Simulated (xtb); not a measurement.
**C2H10BNSi (SMILES CNBC[SiH3]): GFN2-xTB**

What is the vertical ionisation energy of C2H10BNSi at GFN2-xTB? 

Program for the calculation: xtb 6.7.1.

17 further runs of the same task are left out: 17 set aside as unsound or not needed.

## (1) Starting point

C2H10BNSi has 15 atoms, charge 0, and is taken as a singlet. SMILES: `CNBC[SiH3]`. Geometry: relaxed at GFN2-xTB. This is one conformer, not always the lowest.

Bond lengths: C1–N2 1.444 Å, N2–B3 1.383 Å, B3–C4 1.577 Å, C4–Si5 1.901 Å, C1–H6 1.095 Å, C1–H7 1.095 Å, C1–H8 1.088 Å, N2–H9 1.011 Å, B3–H10 1.175 Å, C4–H11 1.092 Å, C4–H12 1.090 Å, Si5–H13 1.469 Å, Si5–H14 1.469 Å, Si5–H15 1.465 Å. Some angles: C1–N2–B3 127.9°, N2–B3–C4 119.7°, B3–C4–Si5 111.3°, C1–N2–H9 112.0°, B3–N2–H9 120.2°, N2–C1–H6 111.1°, N2–C1–H7 111.0°, N2–C1–H8 109.2°, N2–B3–H10 118.5°, C4–B3–H10 121.8°.

## (2) Energy and forces at GFN2-xTB

File mol.xyz:

```xyz
15

C     -1.46770     1.52413     1.47615
N     -1.01055     0.63234     0.43662
B     -0.23847    -0.50630     0.57389
C      0.20150    -1.31109    -0.70942
Si     1.84549    -0.65689    -1.40340
H     -2.56122     1.56926     1.50402
H     -1.08748     2.53840     1.31710
H     -1.10843     1.16559     2.43813
H     -1.30983     0.93561    -0.48013
H      0.10028    -0.82637     1.65217
H     -0.54395    -1.24493    -1.50448
H      0.33057    -2.37162    -0.49097
H      1.70814     0.75090    -1.79932
H      2.21828    -1.43281    -2.59374
H      2.92338    -0.76624    -0.41661
```

Launch:

```console
$ xtb --grad --json -- mol.xyz > mol.out 2> xtb.err
```

What it wrote:

```text
* xtb version 6.7.1
[...]
          :  # basis functions                  36          :
[...]
          :  # electrons                        30          :
[...]
          :  Hamiltonian                  GFN2-xTB          :
[...]
          :  net charge                          0          :
          :  unpaired electrons                  0          :
[...]
   *** convergence criteria satisfied after 12 iterations ***
[...]
         ::                     SUMMARY                     ::
         :::::::::::::::::::::::::::::::::::::::::::::::::::::
         :: total energy             -15.286211448580 Eh    ::
         :: gradient norm              0.000579962954 Eh/a0 ::
         :: HOMO-LUMO gap              5.322224439570 eV    ::
         ::.................................................::
         :: SCC energy               -15.485300866263 Eh    ::
         :: -> isotropic ES            0.040590938503 Eh    ::
         :: -> anisotropic ES          0.008561425220 Eh    ::
         :: -> anisotropic XC          0.009099057820 Eh    ::
         :: -> dispersion             -0.008470588827 Eh    ::
         :: repulsion energy           0.199089417684 Eh    ::
         :: add. restraining           0.000000000000 Eh    ::
         :: total charge              -0.000000000000 e     ::
         :::::::::::::::::::::::::::::::::::::::::::::::::::::
[...]
        15        2.0000           -0.3740015             -10.1771 (HOMO)
        16                         -0.1784134              -4.8549 (LUMO)
[...]
     #   Z          covCN         q      C6AA      α(0)
     1   6 C        3.684    -0.035    21.417     6.626
     2   7 N        2.609    -0.236    26.176     7.599
     3   5 B        2.700     0.228    18.038     7.126
     4   6 C        3.623    -0.234    25.720     7.310
     5  14 Si       3.646     0.451    98.767    19.056
     6   1 H        0.924     0.035     2.521     2.483
     7   1 H        0.924     0.035     2.523     2.484
     8   1 H        0.925     0.051     2.309     2.376
     9   1 H        0.860     0.146     1.432     1.875
    10   1 H        0.937    -0.124     6.462     3.974
    11   1 H        0.924     0.007     2.932     2.678
    12   1 H        0.925     0.013     2.846     2.638
    13   1 H        0.917    -0.115     6.129     3.872
    14   1 H        0.917    -0.112     6.014     3.836
[...]
molecular dipole:
                 x           y           z       tot (Debye)
 q only:       -0.243       0.472      -0.034
   full:       -0.563       0.482      -0.060       1.891
molecular quadrupole (traceless):
[...]
          | TOTAL ENERGY              -15.286211448580 Eh   |
          | GRADIENT NORM               0.000579962954 Eh/α |
          | HOMO-LUMO GAP               5.322224439570 eV   |
           -------------------------------------------------
[...]
```

Standard error:

```text
normal termination of xtb
```

Wall time 0.042 s (1 thread of Intel Xeon 6975P-C (Granite Rapids), shared host).

## (3) The doublet cation, same level

File input.xyz:

```xyz
15

C     -1.467700     1.524130     1.476150
N     -1.010550     0.632340     0.436620
B     -0.238470    -0.506300     0.573890
C      0.201500    -1.311090    -0.709420
Si     1.845490    -0.656890    -1.403400
H     -2.561220     1.569260     1.504020
H     -1.087480     2.538400     1.317100
H     -1.108430     1.165590     2.438130
H     -1.309830     0.935610    -0.480130
H      0.100280    -0.826370     1.652170
H     -0.543950    -1.244930    -1.504480
H      0.330570    -2.371620    -0.490970
H      1.708140     0.750900    -1.799320
H      2.218280    -1.432810    -2.593740
H      2.923380    -0.766240    -0.416610
```

Launch:

```console
$ xtb --json --chrg 1 -u 1 --gfn 2 --grad -- input.xyz | tee run.log
```

What it wrote:

```text
* xtb version 6.7.1
[...]
          :  # basis functions                  36          :
[...]
          :  # electrons                        29          :
[...]
          :  Hamiltonian                  GFN2-xTB          :
[...]
          :  net charge                          1          :
          :  unpaired electrons                  1          :
[...]
   *** convergence criteria satisfied after 16 iterations ***
[...]
         ::                     SUMMARY                     ::
         :::::::::::::::::::::::::::::::::::::::::::::::::::::
         :: total energy             -14.809016241637 Eh    ::
         :: gradient norm              0.057644279591 Eh/a0 ::
         :: HOMO-LUMO gap              5.353290779777 eV    ::
         ::.................................................::
         :: SCC energy               -15.008105659320 Eh    ::
         :: -> isotropic ES            0.111894733189 Eh    ::
         :: -> anisotropic ES         -0.006166754771 Eh    ::
         :: -> anisotropic XC          0.009256422642 Eh    ::
         :: -> dispersion             -0.006807189992 Eh    ::
         :: repulsion energy           0.199089417684 Eh    ::
         :: add. restraining           0.000000000000 Eh    ::
         :: total charge               1.000000000092 e     ::
         :::::::::::::::::::::::::::::::::::::::::::::::::::::
[...]
        15        1.0123           -0.5780408             -15.7293 (HOMO)
        16                         -0.3813110             -10.3760 (LUMO)
[...]
     #   Z          covCN         q      C6AA      α(0)
     1   6 C        3.684    -0.071    22.066     6.726
     2   7 N        2.609    -0.129    23.809     7.247
     3   5 B        2.700     0.231    17.999     7.119
     4   6 C        3.623    -0.183    24.599     7.149
     5  14 Si       3.646     0.515    97.184    18.903
     6   1 H        0.924     0.122     1.597     1.976
     7   1 H        0.924     0.126     1.565     1.956
     8   1 H        0.925     0.102     1.769     2.080
     9   1 H        0.860     0.202     1.096     1.640
    10   1 H        0.937    -0.019     3.411     2.887
    11   1 H        0.924     0.078     2.004     2.214
    12   1 H        0.925     0.092     1.863     2.134
    13   1 H        0.917    -0.042     3.911     3.093
    14   1 H        0.917     0.006     2.952     2.687
[...]
molecular dipole:
                 x           y           z       tot (Debye)
 q only:        0.202       0.186      -0.457
   full:       -0.161       0.072      -0.623       1.645
molecular quadrupole (traceless):
[...]
          | TOTAL ENERGY              -14.809016241637 Eh   |
          | GRADIENT NORM               0.057644279591 Eh/α |
          | HOMO-LUMO GAP               5.353290779777 eV   |
           -------------------------------------------------
[...]
```

Standard error:

```text
normal termination of xtb
```

Run time: 0.038 s. Hardware: 1 thread of Intel Xeon 6975P-C (Granite Rapids), shared host.

## (4) Summary of results

At GFN2-xTB:

| quantity | value |
| --- | --- |
| singlet C2H10BNSi: total energy | -15.28621 Eh |
| singlet C2H10BNSi: dipole moment | 1.89 D |
| singlet C2H10BNSi: HOMO energy | -10.18 eV |
| singlet C2H10BNSi: LUMO energy | -4.85 eV |
| singlet C2H10BNSi: HOMO–LUMO gap | 5.32 eV |
| singlet C2H10BNSi: dispersion energy | -22.24 kJ/mol |
| singlet C2H10BNSi: largest force on an atom | 0.015 eV/Å |
| singlet C2H10BNSi: mean polarisability (D4 model) | 77.7 bohr³ |
| doublet cation: total energy | -14.80902 Eh |
| doublet cation: HOMO energy (partly filled) | -15.73 eV |
| doublet cation: LUMO energy | -10.38 eV |
| doublet cation: dispersion energy | -17.87 kJ/mol |
| doublet cation: largest force on an atom | 1.832 eV/Å |
| doublet cation: mean polarisability (D4 model) | 70.8 bohr³ |
| vertical ionisation energy (to the doublet cation) | 12.985 eV |

The vertical ionisation energy comes to 12.99 eV (1253 kJ/mol). No empirical shift is applied, and without it xTB methods put this difference several eV too high.
